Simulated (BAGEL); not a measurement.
**HF/STO-3G (density fitting with qzvpp-jkfit) run of C2H4O2Si (SMILES O[SiH]1C=CO1)**

What is the vertical ionisation energy of C2H4O2Si at HF/STO-3G (density fitting with qzvpp-jkfit)? 

The results are computed with BAGEL 1.2.2.

3 further runs of the same task are left out: 3 set aside as unsound or not needed.

**1. The system as given**

C2H4O2Si: 9 atoms, total charge 0, spin state singlet. SMILES: `O[SiH]1C=CO1`. Geometry: relaxed at GFN2-xTB. This is one conformer, not always the lowest.

Bond lengths: O1–Si2 1.614 Å, Si2–C3 1.890 Å, C3–C4 1.333 Å, Si2–O5 1.711 Å, C4–O5 1.381 Å, O1–H6 0.955 Å, Si2–H7 1.442 Å, C3–H8 1.071 Å, C4–H9 1.076 Å. Some angles: O1–Si2–C3 125.1°, O1–Si2–O5 113.7°, C3–Si2–O5 74.7°, Si2–C3–C4 85.8°, C3–C4–O5 107.6°, Si2–O5–C4 91.8°, O1–Si2–H7 105.8°, C3–Si2–H7 120.9°, O5–Si2–H7 112.6°, Si2–O1–H6 121.2°.

**2. A single-point energy at HF/STO-3G (density fitting with qzvpp-jkfit)**

hf.json reads:

```json
{ "bagel" : [

{
  "title" : "molecule",
  "basis" : "sto-3g",
  "df_basis" : "qzvpp-jkfit",
  "angstrom" : true,
  "geometry" : [
    { "atom" : "O", "xyz" : [      -0.243540,       1.671680,       1.338390 ] },
    { "atom" : "Si", "xyz" : [       0.263790,       0.856590,       0.040660 ] },
    { "atom" : "C", "xyz" : [       0.713060,      -0.979520,       0.016470 ] },
    { "atom" : "C", "xyz" : [      -0.378020,      -1.135350,      -0.733540 ] },
    { "atom" : "O", "xyz" : [      -0.997300,       0.094790,      -0.828980 ] },
    { "atom" : "H", "xyz" : [      -0.963080,       1.347620,       1.876610 ] },
    { "atom" : "H", "xyz" : [       0.993230,       1.809170,      -0.759750 ] },
    { "atom" : "H", "xyz" : [       1.460340,      -1.699680,       0.282000 ] },
    { "atom" : "H", "xyz" : [      -0.848480,      -1.965300,      -1.231860 ] }
  ]
},

{
  "title" : "hf"
},

{
  "title" : "print",
  "file" : "orbitals.molden",
  "orbitals" : true
}

]}
```

On the command line:

```bash
$ BAGEL_NUM_THREADS=1 BAGEL hf.json > hf.out
```

Output:

```text
* using 1 threads per process

  ===============================================================
  ===============================================================

  *** Geometry ***

  { "atom" : "O", "xyz" : [     -0.460224,      3.159017,      2.529191 ] },
  { "atom" : "Si", "xyz" : [      0.498491,      1.618721,      0.076836 ] },
  { "atom" : "C", "xyz" : [      1.347488,     -1.851025,      0.031124 ] },
  { "atom" : "C", "xyz" : [     -0.714354,     -2.145501,     -1.386190 ] },
  { "atom" : "O", "xyz" : [     -1.884624,      0.179127,     -1.566545 ] },
  { "atom" : "H", "xyz" : [     -1.819957,      2.546633,      3.546279 ] },
  { "atom" : "H", "xyz" : [      1.876933,      3.418836,     -1.435719 ] },
  { "atom" : "H", "xyz" : [      2.759643,     -3.211930,      0.532903 ] },
  { "atom" : "H", "xyz" : [     -1.603395,     -3.713879,     -2.327878 ] },

  Number of auxiliary basis functions:      504

  Since a DF basis is specified, we compute 2- and 3-index integrals:
    o Being stored without compression. Storage requirement is 0.004 GB

  Number of basis functions:       33
  Number of electrons      :       46

    * METHOD: MOLECULE                             0.16

  *** RHF ***

  === Nuclear Repulsion ===
   228.0241248989

      * DIIS with orbital gradients will be used.

  === RHF iteration (sto-3g) ===
      0       -510.28679939          0.01662506           0.02
      1       -510.38233023          0.00531468           0.02
      2       -510.39101516          0.00103695           0.02
      3       -510.39165421          0.00025322           0.02
      4       -510.39169349          0.00008177           0.02
      5       -510.39169909          0.00002605           0.02
      6       -510.39169960          0.00001047           0.02
      7       -510.39169966          0.00000430           0.02
      8       -510.39169968          0.00000159           0.02
      9       -510.39169968          0.00000049           0.02
     10       -510.39169968          0.00000015           0.02
     11       -510.39169968          0.00000005           0.02
     12       -510.39169968          0.00000002           0.02
     13       -510.39169968          0.00000001           0.02
    * SCF iteration converged.

    * Permanent dipole moment:
           (   -0.198745,     0.131688,    -0.291876) a.u.

    * METHOD: HF                                   0.34

    * METHOD: PRINT                                0.00

  ===============================================================
```

Wall time 0.66 s (1 thread of Arm Neoverse V2, shared host).

**3. The doublet cation, same level**

input.json reads:

```json
{ "bagel": [

{
  "title": "molecule",
  "basis": "sto-3g",
  "df_basis": "qzvpp-jkfit",
  "angstrom": "true",
  "geometry": [
    { "atom": "O", "xyz": [      -0.243540,       1.671680,       1.338390 ] },
    { "atom": "Si", "xyz": [       0.263790,       0.856590,       0.040660 ] },
    { "atom": "C", "xyz": [       0.713060,      -0.979520,       0.016470 ] },
    { "atom": "C", "xyz": [      -0.378020,      -1.135350,      -0.733540 ] },
    { "atom": "O", "xyz": [      -0.997300,       0.094790,      -0.828980 ] },
    { "atom": "H", "xyz": [      -0.963080,       1.347620,       1.876610 ] },
    { "atom": "H", "xyz": [       0.993230,       1.809170,      -0.759750 ] },
    { "atom": "H", "xyz": [       1.460340,      -1.699680,       0.282000 ] },
    { "atom": "H", "xyz": [      -0.848480,      -1.965300,      -1.231860 ] }
  ]
},

{ "title": "uhf", "charge": 1, "nopen": 1 },

{ "title": "print", "file": "orbitals.molden", "orbitals": "true" }

]}
```

On the command line:

```bash
$ BAGEL_NUM_THREADS=1 BAGEL input.json > input.out
```

Output:

```text
* using 1 threads per process

  ===============================================================
  ===============================================================

  *** Geometry ***

  { "atom" : "O", "xyz" : [     -0.460224,      3.159017,      2.529191 ] },
  { "atom" : "Si", "xyz" : [      0.498491,      1.618721,      0.076836 ] },
  { "atom" : "C", "xyz" : [      1.347488,     -1.851025,      0.031124 ] },
  { "atom" : "C", "xyz" : [     -0.714354,     -2.145501,     -1.386190 ] },
  { "atom" : "O", "xyz" : [     -1.884624,      0.179127,     -1.566545 ] },
  { "atom" : "H", "xyz" : [     -1.819957,      2.546633,      3.546279 ] },
  { "atom" : "H", "xyz" : [      1.876933,      3.418836,     -1.435719 ] },
  { "atom" : "H", "xyz" : [      2.759643,     -3.211930,      0.532903 ] },
  { "atom" : "H", "xyz" : [     -1.603395,     -3.713879,     -2.327878 ] },

  Number of auxiliary basis functions:      504

  Since a DF basis is specified, we compute 2- and 3-index integrals:
    o Being stored without compression. Storage requirement is 0.004 GB

  Number of basis functions:       33
  Number of electrons      :       46

    * METHOD: MOLECULE                             0.16

  *** Open-shell HF ***

  === Nuclear Repulsion ===
   228.0241248989

      * DIIS with orbital gradients will be used.

  === UHF iteration (sto-3g) ===
      0       -510.04848664          0.03797477           0.04
      1       -510.16514818          0.01949522           0.04
      2       -510.18913505          0.01004795           0.04
      3       -510.19945136          0.00246506           0.04
      4       -510.20237228          0.00230169           0.04
      5       -510.20488243          0.00228454           0.04
      6       -510.21387578          0.00324361           0.04
      7       -510.21557720          0.00060653           0.04
      8       -510.21575936          0.00025407           0.04
      9       -510.21577679          0.00017592           0.04
     10       -510.21579195          0.00008050           0.04
     11       -510.21579515          0.00003302           0.04
     12       -510.21579646          0.00001754           0.04
     13       -510.21579685          0.00000897           0.04
     14       -510.21579708          0.00000393           0.04
     15       -510.21579713          0.00000144           0.04
     16       -510.21579713          0.00000064           0.04
     17       -510.21579713          0.00000045           0.04
     18       -510.21579713          0.00000027           0.04
     19       -510.21579713          0.00000015           0.04
     20       -510.21579713          0.00000007           0.04
     21       -510.21579713          0.00000004           0.04
     22       -510.21579713          0.00000003           0.04
     23       -510.21579713          0.00000002           0.04
     24       -510.21579713          0.00000001           0.04
    * SCF iteration converged.

    * S^2 (UHF) is 0.9685

    * Permanent dipole moment:
           (    0.029135,     0.887229,     0.315545) a.u.

    * METHOD: UHF                                  1.01

    * METHOD: PRINT                                0.00

  ===============================================================
```

Run time: 1.3 s. Hardware: 1 thread of Arm Neoverse V2, shared host.

**4. Outcome**

Level: HF/STO-3G (density fitting with qzvpp-jkfit).

| quantity | value |
| --- | --- |
| singlet C2H4O2Si: total energy | -510.39170 Eh |
| singlet C2H4O2Si: dipole moment | 0.96 D |
| singlet C2H4O2Si: HOMO energy | -6.74 eV |
| singlet C2H4O2Si: LUMO energy | 8.85 eV |
| singlet C2H4O2Si: HOMO–LUMO gap | 15.60 eV |
| doublet cation: total energy | -510.21580 Eh |
| doublet cation: ⟨S²⟩ | 0.969 |
| vertical ionisation energy (to the doublet cation) | 4.787 eV |

**Reading.** Removing an electron at fixed nuclei costs 4.79 eV (462 kJ/mol). −ε(HOMO) before ionisation, 6.74 eV, is 1.96 eV above this ionisation energy. In a minimal basis such a difference can be off by several eV, whatever the method. ⟨S²⟩ (doublet cation) is 0.97 where a pure doublet has 0.75: the reference is spin-contaminated.
